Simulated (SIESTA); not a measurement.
Si2C:

```
CELL_PARAMETERS angstrom
3.37973 0.00000 0.00000
-1.68986 2.92693 0.00000
0.00000 0.00000 4.65332
ATOMIC_POSITIONS crystal
Si 0.33333 0.66667 0.75035
Si 0.33333 0.66667 0.24965
C 0.00000 0.00000 0.00000
```

The cell was built by a generator and needn't be a form met in nature.

- Program: SIESTA 5.4.2
- Task: relaxation of cell and atoms
- Functional: PBEsol
- Potentials or basis: PseudoDojo 0.4 standard (PBEsol files)
- Basis: TZP (energy shift 0.002 Ry)
- Grid cutoff: 500 Ry
- Energy shift: 0.002 Ry
- k mesh: 7 × 7 × 4
- Occupations: fermi-dirac, width 0.05 eV
- Spin: no spin polarisation

At the start: pressure -13.8 GPa; volume 15.34 Å³/atom.

Q: Where does the relaxation end?

A: Over 23 steps the energy falls by 551.4 meV/atom and the volume is 11.52 Å³/atom (-24.9 %); space group P-6m2 (No. 187, to 0.05 Å).

Step by step:
```
step  energy change (eV)  largest force (eV/Å)  pressure (GPa)  volume (Å³)
   1              0.0000                0.5678          -13.83        46.03
   2             -0.1089                0.1657          -14.16        45.58
   3             -0.2752                0.0314          -14.24        44.77
   4             -1.4613                1.4935            5.37        32.70
   5             -1.2480                1.1553           -9.55        38.91
   6             -1.5913                0.2160            5.62        33.21
   7             -1.5750                0.2506           -6.30        36.55
   8             -1.6526                0.3422            0.70        34.58
   9             -1.5928                0.4090           -5.09        36.23
  10             -1.6528                0.2144           -0.54        34.82
  11             -1.6169                0.0807            5.07        33.45
  12             -1.6247                0.0876           -4.35        35.78
  13             -1.6546                0.0641           -0.35        34.70
  14             -1.6382                0.1208            3.45        33.83
  15             -1.6482                0.0822           -1.99        35.13
  16             -1.6548                0.0615            0.20        34.56
  17             -1.6496                0.0772            1.97        34.14
  18             -1.6539                0.0539           -0.71        34.78
  19             -1.6544                0.0556            0.61        34.45
  20             -1.6547                0.0458            0.34        34.52
  21             -1.6534                0.0317           -0.75        34.77
  22             -1.6542                0.0019           -0.07        34.58
  23             -1.6543                0.0004           -0.01        34.56
```

Final structure:
```yaml
crystal:
  lattice:
    - [2.86844, 0.00000, 0.00000]
    - [-1.43422, 2.48414, 0.00000]
    - [0.00000, 0.00000, 4.85046]
  atoms:
    - { symbol: Si, position: [0.33333, 0.66667, 0.75111] }
    - { symbol: Si, position: [0.33333, 0.66667, 0.24889] }
    - { symbol: C, position: [0.00000, 0.00000, 0.00000] }
```

Caveat: the volume moved by over 15 %; the basis of atomic orbitals isn't converged, which shifts pressures, moduli and gaps.

Cost: the PBEsol cell relaxation behind this (3 atoms in its input) took 24 min on one thread of Intel Xeon Platinum 8581C (Emerald Rapids). Launch command: `siesta < Si2C.fdf > Si2C.out 2>&1`. The host was shared with other jobs, which can slow a run.
